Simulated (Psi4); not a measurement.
**GaH2I (SMILES [H][Ga]([H])[I]): PBE0/def2-SVP (core potential, ints tolerance 1e-10, sweep point 5)**

Aim: the vertical ionisation energy of GaH2I at PBE0/def2-SVP (core potential, ints tolerance 1e-10, sweep point 5), from 2 runs. 

The calculation is run with Psi4 1.11.

4 further runs of the same task are left out: 4 set aside as unsound or not needed.

**1. Starting point**

The species is GaH2I (4 atoms), meant as a singlet with charge 0. As SMILES, `[H][Ga]([H])[I]`. Geometry: a GFN2-xTB relaxation, a rough one for these elements and not checked as a minimum.

Bond lengths: Ga1–I4 2.486 Å, Ga1–H2 1.552 Å, Ga1–H3 1.552 Å. Angles: H2–Ga1–I4 119.1°, H3–Ga1–I4 119.1°, H2–Ga1–H3 121.8°.

**2. A single-point energy at PBE0/def2-SVP (core potential, ints tolerance 1e-10, sweep point 5)**

File gah2i.in:

```
memory 1600 MB

molecule mol {
  0 1
  Ga     0.125100     0.209820     0.002750
  H      1.676440     0.160550     0.011130
  H     -0.650930     1.553690    -0.020940
  I     -1.150610    -1.924050     0.007060
  units angstrom
  symmetry c1
}

set {
  basis                def2-SVP
  puream               true
  scf_type             direct
  dft_radial_points    99
  dft_spherical_points 590
  ints_tolerance       1e-10
  maxiter              60
}

energy("pbe0")
print_variables()
```

Started as:

```console
$ psi4 -i gah2i.in -o gah2i.out -n 1
```

gah2i.out:

```text
[...]
    !!!  WARNING: ECP capability is in beta. Please check occupations closely.  !!!
[...]
  Running in c1 symmetry.
[...]
  Nuclear repulsion =  193.825322198848625
[...]
  Multiplicity = 1
[...]
  Nalpha       = 29
  Nbeta        = 29
[...]
    Number of basis functions: 68
[...]
   @DF-RKS iter   1: -2221.51497044189864   -4.40735e+00   3.64666e-02 ADIIS/DIIS
[...]
   @RKS iter  11: -2223.29962260512684   -5.61113e-09   1.61597e-07 DIIS
[...]
    Orbital Energies [Eh]
    ---------------------
    Doubly Occupied:
       1A   -372.900089     2A    -46.068581     3A    -40.795893
       4A    -40.792776     5A    -40.791542     6A     -6.894207
       7A     -5.593238     8A     -4.907455     9A     -4.900214
      10A     -4.897853    11A     -3.867872    12A     -3.859883
      13A     -3.855785    14A     -1.934987    15A     -1.932878
      16A     -1.930887    17A     -1.924577    18A     -1.924452
      19A     -0.893444    20A     -0.890080    21A     -0.886184
      22A     -0.884464    23A     -0.883744    24A     -0.706276
      25A     -0.473734    26A     -0.342932    27A     -0.331348
      28A     -0.290163    29A     -0.274741
[...]
  @RKS Final Energy: -2223.29962260512684
   => Energetics <=
    Nuclear Repulsion Energy =            193.8253221988486246
    One-Electron Energy =               -3589.2902418050766755
    Two-Electron Energy =                1246.1332697406091938
    DFT Exchange-Correlation Energy =     -73.9679727395076299
    Empirical Dispersion Energy =           0.0000000000000000
    VV10 Nonlocal Energy =                  0.0000000000000000
    Total Energy =                      -2223.2996226051268422
[...]
 Multipole Moments:
 ------------------------------------------------------------------------------------
     Multipole            Electronic (a.u.)      Nuclear  (a.u.)        Total (a.u.)
 ------------------------------------------------------------------------------------
 L = 1.  Multiply by 2.5417464519 to convert [e a0] to [Debye]
 Dipole X            :        -30.1915495           30.4506138            0.2590643
 Dipole Y            :        -50.4972052           50.9314981            0.4342929
 Dipole Z            :          0.1235670           -0.1197740            0.0037930
 Magnitude           :                                                    0.5057065
[...]
```

It took 6.6 s on 1 thread of INTEL XEON PLATINUM 8581C at 2.30GHz (Emerald Rapids), shared host; peak memory 0.58 GiB.

**3. The doublet cation**

File calc.inp:

```
memory 1600 MB

molecule molecule1 {
  1 2
  Ga     0.125100     0.209820     0.002750
  H      1.676440     0.160550     0.011130
  H     -0.650930     1.553690    -0.020940
  I     -1.150610    -1.924050     0.007060
  symmetry c1
}

set basis def2-SVP
set reference uks
set puream true
set scf_type direct
set dft_radial_points 99
set dft_spherical_points 590
set ints_tolerance 1e-10
set maxiter 150

E, wfn = energy('pbe0', return_wfn=True)
```

Started as:

```console
$ psi4 -i calc.inp -o calc.out -n 1
```

calc.out:

```text
[...]
    !!!  WARNING: ECP capability is in beta. Please check occupations closely.  !!!
[...]
  Running in c1 symmetry.
[...]
  Nuclear repulsion =  193.825322198848625
[...]
  Multiplicity = 2
[...]
  Nalpha       = 29
  Nbeta        = 28
[...]
    Number of basis functions: 68
[...]
   @DF-UKS iter   1: -2221.21016479342234   -4.10254e+00   3.63042e-02 DIIS/ADIIS
[...]
   @UKS iter  15: -2222.94253767132022   -4.59568e-09   2.38652e-07 DIIS
[...]
   @S^2 Observed:                7.544547763E-01
[...]
    Orbital Energies [Eh]
    ---------------------
    Alpha Occupied:
       1A   -373.119676     2A    -46.288548     3A    -41.015326
       4A    -41.013123     5A    -41.011535     6A     -7.178180
       7A     -5.812532     8A     -5.195740     9A     -5.184721
      10A     -5.176741    11A     -4.085870    12A     -4.080213
      13A     -4.075040    14A     -2.222669    15A     -2.220921
      16A     -2.213999    17A     -2.205609    18A     -2.204915
      19A     -1.112616    20A     -1.109023    21A     -1.104789
      22A     -1.104124    23A     -1.103764    24A     -0.984702
      25A     -0.693796    26A     -0.583125    27A     -0.571401
      28A     -0.540377    29A     -0.536351
    Alpha Virtual:
[...]
  @UKS Final Energy: -2222.94253767132022
   => Energetics <=
    Nuclear Repulsion Energy =            193.8253221988486246
    One-Electron Energy =               -3575.1852242952945744
    Two-Electron Energy =                1232.1636674630976813
    DFT Exchange-Correlation Energy =     -73.7463030379717850
    Empirical Dispersion Energy =           0.0000000000000000
    VV10 Nonlocal Energy =                  0.0000000000000000
    Total Energy =                      -2222.9425376713202240
[...]
 Multipole Moments:
 ------------------------------------------------------------------------------------
     Multipole            Electronic (a.u.)      Nuclear  (a.u.)        Total (a.u.)
 ------------------------------------------------------------------------------------
 L = 1.  Multiply by 2.5417464519 to convert [e a0] to [Debye]
 Dipole X            :        -30.0764034           30.4506138            0.3742105
 Dipole Y            :        -50.3052035           50.9314981            0.6262946
 Dipole Z            :          0.1215017           -0.1197740            0.0017276
 Magnitude           :                                                    0.7295762
[...]
```

Run time: 9.9 s. Hardware: 1 thread of INTEL XEON PLATINUM 8581C at 2.30GHz (Emerald Rapids), shared host; peak memory 0.58 GiB.

**4. What came out**

Level: PBE0/def2-SVP (core potential, ints tolerance 1e-10, sweep point 5).

```
                                          quantity           value
                       singlet GaH2I: total energy  -2223.29962 Eh
                      singlet GaH2I: dipole moment          1.29 D
                        singlet GaH2I: HOMO energy        -7.48 eV
                        singlet GaH2I: LUMO energy        -1.97 eV
                      singlet GaH2I: HOMO–LUMO gap         5.50 eV
                      doublet cation: total energy  -2222.94254 Eh
doublet cation: HOMO energy (highest over α and β)       -14.39 eV
 doublet cation: LUMO energy (lowest over α and β)       -11.91 eV
                              doublet cation: ⟨S²⟩           0.754
vertical ionisation energy (to the doublet cation)        9.717 eV
```

**Reading.** Removing an electron at fixed nuclei costs 9.72 eV (224 kcal/mol). The negative HOMO energy of the first species, 7.48 eV, lies 2.24 eV below that difference.
